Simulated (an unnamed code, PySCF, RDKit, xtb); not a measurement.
# Solving CHLiS2, step by step, part 2 of 2

Only the formula CHLiS2 is given. Aim: find the structure of lowest free energy at 298.15 K, then its properties.

xtb, the unnamed code and PySCF; isolated molecules.

### 12 Density, orbitals and dipole (PBE0/def2-TZVPD)

File input.yaml:

```yaml
crystal:
  periodic: [false, false, false]
  atoms:
    - {symbol: C, position_ang: [0.930269, 2.263472, -1.276074]}
    - {symbol: Li, position_ang: [-0.959987, 2.718723, 0.263317]}
    - {symbol: S, position_ang: [-0.623216, 2.065331, -1.936673]}
    - {symbol: S, position_ang: [1.359222, 2.732463, 0.300318]}
    - {symbol: H, position_ang: [1.763463, 2.062791, -1.954608]}
basis:
  gaussian:
    orbitals: def2-TZVPD
magnetization:
  spin_polarized: false
hamiltonian:
  xc: pbe0
output:
  forces: true
  orbitals: {seedname: orbitals}
```

On the command line:

```sh
$ dft run input.yaml --threads 1 --pin off --max-ram 2610MiB --events-out events.jsonl --progress --plain --runs-dir runs
```

The program printed, cut to the lines that bear on the results:

```text
Warning: RAYON_NUM_THREADS=1 ignored (pool sized by the plan → 1); use --threads N
Functional definition: PBE0
  name "PBE0"
[...]
1020 factors; their error is unknown
[...]
mean field -22921.90953229 eV, -842.3646382834 hartree, gradient 1.5e-5 eV, S^2 0.000000; 0 other end points of the search recorded, 0 dependent functions left out
[...]
reference -22921.90958404 eV, -842.3646401852 hartree; 21, 21 occupied and 134, 134 virtual orbitals, 1020 factors
Total energy: -22921.90958404 eV, -842.3646401852 hartree
Atom 0 at     0.930269     2.263472    -1.276074 Å, force    -0.408218     0.098317     0.332445 eV/Å
Atom 1 at    -0.959987     2.718723     0.263317 Å, force     0.165496    -0.039853    -0.134778 eV/Å
Atom 2 at    -0.623216     2.065331    -1.936673 Å, force     0.616202     0.122196     0.408761 eV/Å
Atom 3 at     1.359222     2.732463     0.300318 Å, force    -0.321197    -0.193258    -0.649004 eV/Å
Atom 4 at     1.763463     2.062791    -1.954608 Å, force    -0.052283     0.012598     0.042576 eV/Å
Dipole moment:    -0.619575     0.149211     0.504573 e Å
```

It took 5.4 s on 1 thread of Arm Neoverse V2, shared host.

### 13 Frequencies after a tight-binding relaxation (GFN2-xTB)

File start.xyz:

```xyz
5
c796a
C      0.930269     2.263472    -1.276074
Li    -0.959987     2.718723     0.263317
S     -0.623216     2.065331    -1.936673
S      1.359222     2.732463     0.300318
H      1.763463     2.062791    -1.954608
```

On the command line:

```sh
$ xtb start.xyz --gfn 2 --ohess tight
```

The program printed, cut to the lines that bear on the results:

```text
* xtb version 6.7.1
[...]
          :  # basis functions                  29          :
[...]
          :  # electrons                        18          :
[...]
          :  Hamiltonian                  GFN2-xTB          :
[...]
          :  net charge                          0          :
          :  unpaired electrons                  0          :
[...]
   *** convergence criteria satisfied after 11 iterations ***
[...]
   *** GEOMETRY OPTIMIZATION CONVERGED AFTER 7 ITERATIONS ***
[...]
   *** convergence criteria satisfied after 3 iterations ***
[...]
         ::                     SUMMARY                     ::
         :::::::::::::::::::::::::::::::::::::::::::::::::::::
         :: total energy              -9.431243264930 Eh    ::
         :: gradient norm              0.000520790596 Eh/a0 ::
         :: HOMO-LUMO gap              1.960782801575 eV    ::
         ::.................................................::
         :: SCC energy                -9.497980460789 Eh    ::
         :: -> isotropic ES            0.043700596901 Eh    ::
         :: -> anisotropic ES         -0.001874087126 Eh    ::
         :: -> anisotropic XC          0.005596218033 Eh    ::
         :: -> dispersion             -0.003306842292 Eh    ::
         :: repulsion energy           0.066737195858 Eh    ::
         :: add. restraining           0.000000000000 Eh    ::
         :: total charge              -0.000000000000 e     ::
         :::::::::::::::::::::::::::::::::::::::::::::::::::::
[...]
         9        2.0000           -0.3692382             -10.0475 (HOMO)
        10                         -0.2971807              -8.0867 (LUMO)
[...]
     #   Z          covCN         q      C6AA      α(0)
     1   6          3.329     0.092    23.797     7.745
     2   3          1.960     0.631    31.743    17.040
     3  16          1.878    -0.389   158.185    21.169
     4  16          1.878    -0.389   158.185    21.169
     5   1          0.926     0.054     2.266     2.354
[...]
          | TOTAL ENERGY               -9.431243264930 Eh   |
          | TOTAL ENTHALPY             -9.407433741811 Eh   |
          | TOTAL FREE ENERGY          -9.440674212174 Eh   |
          | GRADIENT NORM               0.000520822270 Eh/α |
[...]
```

### 14 Electronic excitations (TD-B3LYP/def2-SVPD)

An in-house driver calls PySCF's response routines at TD-B3LYP/def2-SVPD; it has no typed input.

The program printed:

```text
coarse grid: 6032 points
cycle   1  E = -842.3370892438  dE =  2.639e-01  |g| = 2.769e-01  |ddm| = 2.774e+00
cycle   2  E = -842.3118514790  dE =  2.524e-02  |g| = 4.330e-01  |ddm| = 1.072e+00
cycle   3  E = -842.3609341880  dE = -4.908e-02  |g| = 9.864e-02  |ddm| = 4.997e-01
cycle   4  E = -842.3638593215  dE = -2.925e-03  |g| = 1.684e-02  |ddm| = 1.378e-01
cycle   5  E = -842.3639387905  dE = -7.947e-05  |g| = 1.681e-03  |ddm| = 1.958e-02
cycle   6  E = -842.3639396372  dE = -8.467e-07  |g| = 6.038e-04  |ddm| = 4.927e-03
final grid: 50920 points
cycle   7  E = -842.4389817425  dE = -3.312e-05  |g| = 3.136e-03  |ddm| = 6.922e-02
cycle   8  E = -842.4389778105  dE =  3.932e-06  |g| = 4.956e-03  |ddm| = 1.160e-02
cycle   9  E = -842.4389845995  dE = -6.789e-06  |g| = 1.032e-03  |ddm| = 6.268e-03
cycle  10  E = -842.4389849531  dE = -3.536e-07  |g| = 1.226e-04  |ddm| = 1.651e-03
cycle  11  E = -842.4389849576  dE = -4.407e-09  |g| = 3.185e-05  |ddm| = 1.734e-04
cycle  12  E = -842.4389849577  dE = -1.696e-10  |g| = 2.492e-05  |ddm| = 8.203e-05
converged SCF energy = -842.4389849577

Static polarisability (au): isotropic 69.111, principal 48.138 62.513 96.683

Singlet excitations
state   eV       nm        f      main configurations
  1   3.3119    374.4   0.00000   H-1->L 1.00
  2   3.5251    351.7   0.00215   H-2->L 1.00
  3   4.0176    308.6   0.17101   H->L 0.91
  4   4.4309    279.8   0.00000   H->L+1 0.99
  5   4.6852    264.6   0.00533   H-1->L+1 0.96
  6   4.9844    248.7   0.10418   H-2->L+1 0.99
  7   5.8381    212.4   0.00000   H->L+4 0.89, H->L+5 0.09
  8   5.9016    210.1   0.03546   H->L+2 0.99

Triplet excitations (Tamm-Dancoff, eV): 2.5134 3.0327 3.2034
```

The roots found:

```csv
excited state,energy (eV),strength
1,3.312,0.0000
2,3.525,0.0022
3,4.018,0.1710
4,4.431,0.0000
5,4.685,0.0053
6,4.984,0.1042
7,5.838,0.0000
8,5.902,0.0355
```

### 15 NMR shieldings (GIAO PBE0/pcSseg-1)

An in-house driver calls PySCF's response routines at GIAO PBE0/pcSseg-1; it has no typed input.

The program printed:

```text
coarse grid: 6032 points
cycle   1  E = -842.2329866275  dE =  2.905e-01  |g| = 2.912e-01  |ddm| = 2.253e+00
cycle   2  E = -842.2035931185  dE =  2.939e-02  |g| = 4.740e-01  |ddm| = 7.676e-01
cycle   3  E = -842.2592884414  dE = -5.570e-02  |g| = 7.418e-02  |ddm| = 4.460e-01
cycle   4  E = -842.2608139038  dE = -1.525e-03  |g| = 2.343e-02  |ddm| = 9.986e-02
cycle   5  E = -842.2609490094  dE = -1.351e-04  |g| = 1.093e-03  |ddm| = 2.217e-02
cycle   6  E = -842.2609493349  dE = -3.255e-07  |g| = 4.411e-04  |ddm| = 2.482e-03
final grid: 50920 points
cycle   7  E = -842.2807723672  dE = -2.604e-05  |g| = 8.184e-03  |ddm| = 2.674e-02
cycle   8  E = -842.2807403458  dE =  3.202e-05  |g| = 1.374e-02  |ddm| = 1.902e-02
cycle   9  E = -842.2807876498  dE = -4.730e-05  |g| = 1.664e-03  |ddm| = 1.256e-02
cycle  10  E = -842.2807884168  dE = -7.670e-07  |g| = 7.101e-05  |ddm| = 1.814e-03
cycle  11  E = -842.2807884180  dE = -1.232e-09  |g| = 1.942e-05  |ddm| = 8.564e-05
cycle  12  E = -842.2807884181  dE = -5.900e-11  |g| = 1.471e-05  |ddm| = 4.499e-05
converged SCF energy = -842.2807884181

GIAO shielding tensors (ppm)
atom      isotropic    diamagn.    paramagn.     s11        s22        s33       span
  0 C      -95.626     257.679    -353.305   -259.427   -168.436    140.985    400.411
  1 Li      88.751      99.168     -10.418     81.914     89.459     94.879     12.966
  2 S       46.337    1056.677   -1010.340   -377.382    -61.826    578.218    955.600
  3 S       46.335    1056.520   -1010.185   -377.370    -61.877    578.252    955.622
  4 H       19.545      28.432      -8.887     15.349     18.104     25.182      9.832
```

Isotropic shieldings (absolute, not shifts):

```csv
atoms,shielding (ppm)
C1,-95.6
Li2,88.8
S3,46.3
S4,46.3
H5,19.55
```

### 16 The cation at the same geometry (PBE0/def2-TZVPD)

input.yaml, as its differences from that of step 12:

```diff
@@ -11,8 +11,7 @@
     orbitals: def2-TZVPD
+total_charge: 1
 magnetization:
-  spin_polarized: false
+  spin_polarized: true
+  initial_magnetization: 1
 hamiltonian:
   xc: pbe0
-output:
-  forces: true
-  orbitals: {seedname: orbitals}
```

On the command line:

```sh
$ dft run input.yaml --threads 1 --pin off --max-ram 2610MiB --events-out events.jsonl --progress --plain --runs-dir runs
```

The program printed:

```text
Warning: RAYON_NUM_THREADS=1 ignored (pool sized by the plan → 1); use --threads N
[... 2 set-up lines as earlier in the session ...]
  parameter a = 0.25
  parameter kappa = 0.804
  parameter beta = 0.06672455060314922
  exchange = (1 - a)*pbe_x(kappa = kappa, mu = beta*pi^2/3) + a*exact_x
  correlation = pbe_c(beta = beta)
1020 factors; their error is unknown
mean field evaluation 1: about -22904.1376 eV, gradient 4.3e1 eV
mean field evaluation 2: about -22889.6416 eV, gradient 6.3e1 eV
mean field evaluation 4: about -22913.2079 eV, gradient 2.4e0 eV
mean field evaluation 8: about -22913.2377 eV, gradient 1.2e-1 eV
mean field evaluation 16: about -22913.2919 eV, gradient 3.2e-4 eV
mean field evaluation 32: about -22913.0016 eV, gradient 3.3e0 eV
mean field -22913.29188982 eV, -842.0479457638 hartree, gradient 1.5e-5 eV, S^2 0.816254; 3 other end points of the search recorded, 0 dependent functions left out
reference -22913.29193157 eV, -842.0479472981 hartree; 21, 20 occupied and 134, 135 virtual orbitals, 1020 factors
Total energy: -22913.29193157 eV, -842.0479472981 hartree
```

It took 23 s on 1 thread of Arm Neoverse V2, shared host; peak memory 0.53 GiB.

Difference from the parent: 8.62 eV.

### 17 The anion at the same geometry (PBE0/def2-TZVPD)

input.yaml, as its differences from that of step 16:

```diff
@@ -11,3 +11,2 @@
     orbitals: def2-TZVPD
-total_charge: 1
 magnetization:
@@ -16,2 +15,5 @@
 hamiltonian:
-  xc: pbe0
+  xc: {name: PBE0}
+scf:
+  lower_state_search: off
+total_charge: -1
```

On the command line:

```sh
$ dft run input.yaml --threads 1 --pin off --max-ram 2610MiB --events-out events.jsonl --progress --plain --runs-dir runs
```

The program printed, cut to the lines that bear on the results:

```text
Warning: RAYON_NUM_THREADS=1 ignored (pool sized by the plan → 1); use --threads N
[... 2 set-up lines as earlier in the session ...]
[...]
1020 factors; their error is unknown
[...]
mean field -22922.24706959 eV, -842.3770425502 hartree, gradient 2.7e-6 eV, S^2 0.759621; 0 other end points of the search recorded, 0 dependent functions left out
reference -22922.24710924 eV, -842.3770440073 hartree; 22, 21 occupied and 133, 134 virtual orbitals, 1020 factors
Total energy: -22922.24710924 eV, -842.3770440073 hartree
Checks for a lower state left out: stability, starts, cluster_reference, orbital_swaps, neighbouring_geometries, increment
```

Run time: 11 s. Hardware: 1 thread of Arm Neoverse V2, shared host.

Parent less the species with the added electron: 0.34 eV.

### 18 The triplet at the same geometry (PBE0/def2-TZVPD)

File input.yaml:

```yaml
crystal:
  periodic: [false, false, false]
  atoms:
    - symbol: C
      position_ang: [0.930269, 2.263472, -1.276074]
    - symbol: Li
      position_ang: [-0.959987, 2.718723, 0.263317]
    - symbol: S
      position_ang: [-0.623216, 2.065331, -1.936673]
    - symbol: S
      position_ang: [1.359222, 2.732463, 0.300318]
    - symbol: H
      position_ang: [1.763463, 2.062791, -1.954608]
basis:
  gaussian:
    orbitals: def2-TZVPD
hamiltonian:
  xc: pbe0
total_charge: 0
magnetization:
  spin_polarized: true
  initial_magnetization: 2
```

On the command line:

```sh
$ dft run input.yaml --threads 1 --pin off --max-ram 2610MiB --events-out events.jsonl --progress --plain --runs-dir runs
```

The program printed, cut to the lines that bear on the results:

```text
Warning: RAYON_NUM_THREADS=1 ignored (pool sized by the plan → 1); use --threads N
[... 7 set-up lines as earlier in the session ...]
1020 factors; their error is unknown
mean field evaluation 1: about -22914.2881 eV, gradient 3.2e1 eV
mean field evaluation 2: about -22895.6464 eV, gradient 5.8e1 eV
mean field evaluation 4: about -22919.3808 eV, gradient 3.1e0 eV
mean field evaluation 8: about -22919.4932 eV, gradient 1.4e-1 eV
mean field evaluation 16: about -22919.4934 eV, gradient 8.2e-5 eV
mean field evaluation 32: about -22919.3752 eV, gradient 1.0e0 eV
mean field -22919.49340236 eV, -842.2758471460 hartree, gradient 2.2e-5 eV, S^2 2.012469; 3 other end points of the search recorded, 0 dependent functions left out
reference -22919.49345580 eV, -842.2758491100 hartree; 22, 20 occupied and 133, 135 virtual orbitals, 1020 factors
Total energy: -22919.49345580 eV, -842.2758491100 hartree
```

Wall time 14 s (1 thread of Arm Neoverse V2, shared host).

It lies 2.42 eV above the singlet.

### 19 Stability of the closed-shell solution (PBE0/def2-SVP)

File geometry.xyz:

```xyz
5
CHLiS2
C      0.930269     2.263472    -1.276074
Li    -0.959987     2.718723     0.263317
S     -0.623216     2.065331    -1.936673
S      1.359222     2.732463     0.300318
H      1.763463     2.062791    -1.954608
```

File run.py:

```python
# CHLiS2
from pyscf import gto, dft

mol = gto.M(
    atom='geometry.xyz',
    verbose=3,
    max_memory=1860,
    spin=0,
    basis='def2-svp',
)

ks = dft.RKS(mol)
ks.xc = 'pbe0'
ks = ks.density_fit(auxbasis='def2-universal-jkfit')
ks.max_cycle = 100
ks.grids.level = 3
ks.kernel()
if not ks.converged:
    ks = ks.newton().run(ks.mo_coeff, ks.mo_occ)

e_final = ks.e_tot
print('E(%s) = %.9f' % ('PBE0', e_final))
mo_i, mo_e, stable_i, stable_e = ks.stability(internal=True, external=True, return_status=True)
print('stable: internal', stable_i, 'external', stable_e)
```

On the command line:

```sh
$ OMP_NUM_THREADS=1 python run.py
```

The program printed:

```text
converged SCF energy = -842.041740439865
E(PBE0) = -842.041740440
<class 'pyscf.df.df_jk.DFRKS'> wavefunction is stable in the internal stability analysis
<class 'pyscf.df.df_jk.DFRKS'> wavefunction is stable in the real -> complex stability analysis
<class 'pyscf.df.df_jk.DFRKS'> wavefunction is stable in the RHF/RKS -> UHF/UKS stability analysis
stable: internal True external True
```

### 20 Outcome

The summary covers parts 1 to 2.

```
                                               quantity                                                                    value
                                 lowest structure found                                         [Li]1[S][CH][S]1 ‡, singlet, C2v
                                          next finalist                           [Li][S]C=S, singlet, 22.2 kcal/mol higher in G
              share at equilibrium, among the finalists                                                                  100.0 %
                                                 funnel  30 starts, 16 minima at GFN2-xTB, 8 screening runs, 3 relaxed, 3 ranked
harmonic wavenumbers, lowest and highest (B3LYP/6-31G*)                                                        153 and 3119 cm⁻¹
                    rotational constants, same geometry                                             0.5445, 0.1121, 0.09298 cm⁻¹
                        dipole moment (PBE0/def2-TZVPD)                                                                   3.90 D
                          HOMO energy (PBE0/def2-TZVPD)                                                                 -6.63 eV
                          LUMO energy (PBE0/def2-TZVPD)                                                                 -1.95 eV
                        HOMO–LUMO gap (PBE0/def2-TZVPD)                                                                  4.68 eV
                 lowest excitation (TD-B3LYP/def2-SVPD)                                                      3.31 eV (f = 0.000)
           strongest of the states computed, same level                                                      4.02 eV (f = 0.171)
    lowest triplet excitation, same level, Tamm-Dancoff                                                                  2.51 eV
                             vertical ionisation energy                                                                  8.62 eV
                             vertical electron affinity                                                                  0.34 eV
                          vertical triplet less singlet                                                                 +2.42 eV
```

What this shows: The lowest structure found is `[Li]1[S][CH][S]1` ‡. The next finalist is drawn with the same bonds, or is the same ion pair with the metal elsewhere. GFN2-xTB, HF/STO-3G, r2SCAN-D4/def2-SVP, B3LYP/6-31G*, HF/def2-TZVPP and MP2/def2-TZVPP already put its bonding pattern lowest among the structures in one piece. A large T1 diagnostic among the finalists warns that one reference determinant may not suffice. It concerns: the winner; the finalist [Li]1[CH][S][S]1 ‡ (singlet). Lowest found is not proven lowest: the search is finite, and each finalist counts with one conformer. Bonds to the alkali or alkaline-earth atom are largely ionic, and its place along soft bends is ill-defined. The lowest isomer need not be the one that is made and kept in a bottle, which depends on barriers.

‡ marks the bonded skeleton alone, with all bonds drawn single: no Lewis structure was assigned that passes a check against the bond lengths.
